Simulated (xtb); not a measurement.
# GFN2-xTB run of CHBOS2 (SMILES O=C1SB1S)

Wanted: a geometry optimisation of CHBOS2. 

The calculation is run with xtb 6.7.1.

2 further runs of the same task are left out: 2 set aside as unsound or not needed.

**1. Starting point**

CHBOS2 has 6 atoms, charge 0, and is taken as a singlet. SMILES: `O=C1SB1S`. Geometry: a rough force-field guess. This is one conformer, not always the lowest. The run starts from this shape.

Bond lengths: O1–C2 1.252 Å, C2–S3 1.766 Å, C2–B4 1.618 Å, S3–B4 1.749 Å, B4–S5 1.931 Å, S5–H6 1.432 Å. Angles: O1–C2–S3 147.5°, O1–C2–B4 150.4°, S3–C2–B4 62.1°, C2–S3–B4 54.8°, C2–B4–S3 63.1°, C2–B4–S5 152.3°, S3–B4–S5 144.6°, B4–S5–H6 92.2°.

**2. A structure relaxation at GFN2-xTB**

input.inp

```
$chrg 0
$spin 0
$end
```

mol.sdf

```

     RDKit          3D

  6  6  0  0  0  0  0  0  0  0999 V2000
    2.4423    0.1329    0.4777 O   0  0  0  0  0  0  0  0  0  0  0  0
    1.2882   -0.3339    0.3478 C   0  0  0  0  0  0  0  0  0  0  0  0
    0.1766   -1.6677    0.6696 S   0  0  0  0  0  0  0  0  0  0  0  0
   -0.2091   -0.2351   -0.2566 B   0  0  0  0  0  0  0  0  0  0  0  0
   -1.6021    0.6803   -1.2310 S   0  0  0  0  0  0  0  0  0  0  0  0
   -2.0538    1.3595   -0.0538 H   0  0  0  0  0  0  0  0  0  0  0  0
  2  1  2  0
  3  2  1  0
  4  3  2  0
  4  2  1  0
  5  4  1  0
  6  5  1  0
M  CHG  2   3   1   4  -1
M  END
$$$$
```

Launch:

```console
$ xtb mol.sdf --input input.inp --gfn 2 -o --json -P 1 > run.log
```

Standard output:

```text
* xtb version 6.7.1
[...]
          :  # basis functions                  33          :
[...]
          :  # electrons                        26          :
[...]
          :  Hamiltonian                  GFN2-xTB          :
[...]
          :  net charge                          0          :
          :  unpaired electrons                  0          :
[...]
   *** convergence criteria satisfied after 14 iterations ***
[...]
   *** GEOMETRY OPTIMIZATION CONVERGED AFTER 24 ITERATIONS ***
[...]
   *** convergence criteria satisfied after 3 iterations ***
[...]
         ::                     SUMMARY                     ::
         :::::::::::::::::::::::::::::::::::::::::::::::::::::
         :: total energy             -14.434241437573 Eh    ::
         :: gradient norm              0.000690337982 Eh/a0 ::
         :: HOMO-LUMO gap              2.347612761197 eV    ::
         ::.................................................::
         :: SCC energy               -14.541626219594 Eh    ::
         :: -> isotropic ES            0.048028698551 Eh    ::
         :: -> anisotropic ES          0.001704758996 Eh    ::
         :: -> anisotropic XC          0.000892203823 Eh    ::
         :: -> dispersion             -0.004266603842 Eh    ::
         :: repulsion energy           0.107384782021 Eh    ::
         :: add. restraining           0.000000000000 Eh    ::
         :: total charge               0.000000000000 e     ::
         :::::::::::::::::::::::::::::::::::::::::::::::::::::
[...]
        13        2.0000           -0.4075378             -11.0897 (HOMO)
        14                         -0.3212646              -8.7421 (LUMO)
[...]
     #   Z          covCN         q      C6AA      α(0)
     1   8 O        0.857    -0.269    19.226     5.879
     2   6 C        2.722     0.183    24.077     8.033
     3  16 S        1.869    -0.159   147.764    20.460
     4   5 B        2.707     0.273    17.403     6.997
     5  16 S        1.831    -0.203   149.685    20.592
     6   1 H        0.923     0.175     1.233     1.736
[...]
     #   Z sym  total        # sym  WBO       # sym  WBO       # sym  WBO
 ---------------------------------------------------------------------------
     1   8 O    2.299 --     2 C    1.938     3 S    0.290
     2   6 C    3.857 --     1 O    1.938     4 B    1.039     3 S    0.863
     3  16 S    2.453 --     4 B    1.174     2 C    0.863     1 O    0.290
                             5 S    0.116
     4   5 B    3.512 --     5 S    1.230     3 S    1.174     2 C    1.039
     5  16 S    2.311 --     4 B    1.230     6 H    0.944     3 S    0.116
     6   1 H    0.969 --     5 S    0.944
 ---------------------------------------------------------------------------
[...]
molecular dipole:
                 x           y           z       tot (Debye)
 q only:       -0.765       0.627      -0.316
   full:       -0.541       0.717      -0.260       2.378
molecular quadrupole (traceless):
[...]
          | TOTAL ENERGY              -14.434241437573 Eh   |
          | GRADIENT NORM               0.000690337982 Eh/α |
          | HOMO-LUMO GAP               2.347612761197 eV   |
           -------------------------------------------------
[...]
```

Standard error:

```text
normal termination of xtb
```

Run time: 0.12 s. Hardware: 1 thread of Intel Xeon Platinum 8559C (Emerald Rapids), shared host.

Step by step:

```csv
step,energy from the first frame kept (eV)
0,0.0000
1,-0.5282
2,-0.6129
3,-0.6951
4,-0.7877
5,-0.8452
6,-0.9032
7,-0.9780
8,-0.9838
9,-1.0725
10,-1.0969
11,-1.1334
12,-1.1554
13,-1.1868
14,-1.2148
15,-1.1956
16,-1.2231
17,-1.2249
18,-1.2271
19,-1.2288
20,-1.2295
21,-1.2300
22,-1.2300
23,-1.2301
```

After the run. Bond lengths: O1–C2 1.178 Å, C2–S3 1.886 Å, C2–B4 1.483 Å, S3–B4 1.778 Å, B4–S5 1.767 Å, S5–H6 1.332 Å. Angles: O1–C2–S3 129.8°, O1–C2–B4 167.9°, S3–C2–B4 62.3°, C2–S3–B4 47.6°, C2–B4–S3 70.0°, C2–B4–S5 147.9°, S3–B4–S5 142.1°, B4–S5–H6 96.7°.

**3. What came out**

At GFN2-xTB:

| quantity | value |
| --- | --- |
| total energy at the end | -14.43424 Eh |
| dipole moment | 2.38 D |
| HOMO energy | -11.09 eV |
| LUMO energy | -8.74 eV |
| HOMO–LUMO gap | 2.35 eV |
| dispersion energy | -11.20 kJ/mol |
| mean polarisability (D4 model) | 63.7 bohr³ |

**Reading.** At the final geometry: Bond lengths: O1–C2 1.178 Å, C2–S3 1.886 Å, C2–B4 1.483 Å, S3–B4 1.778 Å, B4–S5 1.767 Å, S5–H6 1.332 Å. Angles: O1–C2–S3 129.8°, O1–C2–B4 167.9°, S3–C2–B4 62.3°, C2–S3–B4 47.6°, C2–B4–S3 70.0°, C2–B4–S5 147.9°, S3–B4–S5 142.1°, B4–S5–H6 96.7°. The optimisation took 24 steps and changed the energy by -1.230 eV. Mulliken charges run from -0.27 on O1 to +0.27 on B4.
